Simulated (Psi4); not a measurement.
**CCSD/cc-pVDZ run of GaH2OF (SMILES [OH][GaH][F])**

Aim: the vertical singlet–triplet gap of GaH2OF at CCSD/cc-pVDZ, from 2 runs. 

Program for the calculation: Psi4 1.11.

2 further runs of the same task are left out: 2 set aside as unsound or not needed.

### Step 1. Starting point

GaH2OF has 5 atoms, charge 0, and is taken as a singlet. SMILES: `[OH][GaH][F]`. Geometry: relaxed at PBE0-D4/def2-TZVP. This is one conformer, not always the lowest.

Bond lengths: O1–Ga2 1.771 Å, Ga2–F3 1.746 Å, O1–H4 0.959 Å, Ga2–H5 1.545 Å. Angles: O1–Ga2–F3 111.1°, O1–Ga2–H5 128.8°, F3–Ga2–H5 120.0°, Ga2–O1–H4 114.5°.

### Step 2. A single-point energy at CCSD/cc-pVDZ

Contents of fgah2o.py:

```python
import psi4

psi4.set_memory('2200 MB')
psi4.set_num_threads(1)
psi4.set_output_file('fgah2o.out', False)

molecule = psi4.geometry("""
O     -1.130400    -0.588700    -0.283800
Ga     0.383700     0.280500     0.015600
F      0.438300     1.777800    -0.881200
H     -1.210600    -1.420700     0.187200
H      1.569000    -0.122600     0.920900
symmetry c1
""")

psi4.set_options({
    'basis': 'cc-pVDZ',
    'puream': True,
    'e_convergence': 1e-09,
    'd_convergence': 1e-08,
    'scf_type': 'pk',
    'num_frozen_docc': 11,
})

energy_value = psi4.energy('ccsd')
print('E =', round(energy_value, 9))
```

Run with:

```
$ python fgah2o.py
```

fgah2o.out:

```text
[...]
  Running in c1 symmetry.
[...]
  Nuclear repulsion =  198.339104248547613
[...]
  Multiplicity = 1
[...]
  Nalpha       = 25
  Nbeta        = 25
[...]
    Number of basis functions: 65
[...]
   @RHF iter   1: -2098.27622005348712   -4.64421e+00   1.47407e-02 DIIS/ADIIS
[...]
   @RHF iter  12: -2098.75290232811767   -2.27374e-12   2.99409e-09 DIIS
[...]
    Orbital Energies [Eh]
    ---------------------
    Doubly Occupied:
       1A   -378.908163     2A    -48.253012     3A    -42.584090
       4A    -42.580657     5A    -42.580244     6A    -26.237295
       7A    -20.558476     8A     -6.461648     9A     -4.557874
      10A     -4.552552    11A     -4.551339    12A     -1.517883
      13A     -1.336095    14A     -1.260642    15A     -1.258094
      16A     -1.257051    17A     -1.252612    18A     -1.231431
      19A     -0.688982    20A     -0.626136    21A     -0.590028
      22A     -0.586939    23A     -0.556293    24A     -0.498919
      25A     -0.480408
[...]
  @RHF Final Energy: -2098.75290232811767
   => Energetics <=
    Nuclear Repulsion Energy =            198.3391042485476135
    One-Electron Energy =               -3324.2502849354436876
    Two-Electron Energy =                1027.1582783587784888
    Total Energy =                      -2098.7529023281176705
[...]
 Multipole Moments:
 ------------------------------------------------------------------------------------
     Multipole            Electronic (a.u.)      Nuclear  (a.u.)        Total (a.u.)
 ------------------------------------------------------------------------------------
 L = 1.  Multiply by 2.5417464519 to convert [e a0] to [Debye]
 Dipole X            :          2.1430167           -1.6910212            0.4519955
 Dipole Y            :          1.6278720           -2.7318160           -1.1039439
 Dipole Z            :          0.1773635            0.7562426            0.9336061
 Magnitude           :                                                    1.5147978
[...]
      * MP2 total energy                      = -2099.218268132870435
[...]
      * CCSD total energy                     = -2099.231272810412520
```

Standard output:

```text
E = -2099.23127281
```

Run time: 18 s. Hardware: 1 thread of Intel Xeon at 2.60GHz (Ice Lake), shared host; peak memory 0.42 GiB.

### Step 3. The triplet at the same level

Contents of input.dat:

```
memory 2200 MB

molecule mol {
  0 3
  O     -2.13614641    -1.11248177    -0.53630427
  Ga     0.72508791     0.53006818     0.02947973
  F      0.82826696     3.35955510    -1.66522666
  H     -2.28770245    -2.68473391     0.35375673
  H      2.96498029    -0.23168042     1.74024879
  units au
  symmetry c1
}

set reference uhf
set puream true
set e_convergence 1e-09
set d_convergence 1e-08
set scf_type pk
set num_frozen_docc 11
set maxiter 100

energy('ccsd/cc-pVDZ')
```

Run with:

```
$ psi4 -i input.dat -o output.dat -n 1
```

output.dat:

```text
[...]
  Running in c1 symmetry.
[...]
  Nuclear repulsion =  198.339104522088945
[...]
  Multiplicity = 3
[...]
  Nalpha       = 26
  Nbeta        = 24
[...]
    Number of basis functions: 65
[...]
   @UHF iter   1: -2097.88740364859450   -4.25540e+00   1.62435e-02 DIIS/ADIIS
[...]
   @UHF iter  28: -2098.53683173378977   -1.70530e-10   4.04522e-09 DIIS
[...]
   @S^2 Observed:                2.043415007E+00
[...]
    Orbital Energies [Eh]
    ---------------------
    Alpha Occupied:
       1A   -378.882299     2A    -48.228614     3A    -42.559823
       4A    -42.556618     5A    -42.555572     6A    -26.206215
       7A    -20.817229     8A     -6.438898     9A     -4.532898
      10A     -4.532623    11A     -4.527740    12A     -1.596946
      13A     -1.489760    14A     -1.240534    15A     -1.236818
      16A     -1.234816    17A     -1.229732    18A     -1.225145
      19A     -0.887790    20A     -0.846944    21A     -0.776470
      22A     -0.607122    23A     -0.575741    24A     -0.559887
      25A     -0.474214    26A     -0.183637
    Alpha Virtual:
[...]
  @UHF Final Energy: -2098.53683173378977
   => Energetics <=
    Nuclear Repulsion Energy =            198.3391045220889453
    One-Electron Energy =               -3323.1450052512464026
    Two-Electron Energy =                1026.2690689953676610
    Total Energy =                      -2098.5368317337897679
  UHF NO Occupations:
  HONO-2 :   24  A 1.9810823
  HONO-1 :   25  A 1.0000000
[...]
 Multipole Moments:
 ------------------------------------------------------------------------------------
     Multipole            Electronic (a.u.)      Nuclear  (a.u.)        Total (a.u.)
 ------------------------------------------------------------------------------------
 L = 1.  Multiply by 2.5417464519 to convert [e a0] to [Debye]
 Dipole X            :          0.1755935           -1.6910212           -1.5154277
 Dipole Y            :          0.5080677           -2.7318160           -2.2237483
 Dipole Z            :         -0.2072260            0.7562426            0.5490165
 Magnitude           :                                                    2.7464517
[...]
      * MP2 total energy                      = -2098.950340784263972
[...]
      * CCSD total energy                     = -2098.978140286641519
[...]
```

Wall time 47 s (1 thread of Intel Xeon at 2.60GHz (Ice Lake), shared host); peak memory 0.42 GiB.

### Step 4. Summary of results

Level: CCSD/cc-pVDZ, 11 core orbitals frozen.

| quantity | value |
| --- | --- |
| singlet: total energy | -2099.23127 Eh |
| singlet: HOMO energy (Hartree–Fock orbitals) | -13.07 eV |
| singlet: LUMO energy (Hartree–Fock orbitals) | 1.87 eV |
| singlet: HOMO–LUMO gap (Hartree–Fock orbitals) | 14.94 eV |
| singlet: correlation energy (11 core orbitals frozen) | -478.4 mEh |
| singlet: T1 diagnostic | 0.014 |
| triplet: total energy | -2098.97814 Eh |
| triplet: HOMO energy (Hartree–Fock orbitals) (highest over α and β) | -5.00 eV |
| triplet: LUMO energy (Hartree–Fock orbitals) (lowest over α and β) | -1.81 eV |
| triplet: correlation energy (11 core orbitals frozen) | -441.3 mEh |
| triplet: ⟨S²⟩ of the reference determinant | 2.043 |
| triplet: T1 diagnostic | 0.024 |
| vertical energy of the triplet above the singlet | 6.888 eV |

At this shape the triplet lies 6.89 eV (665 kJ/mol) above the singlet.
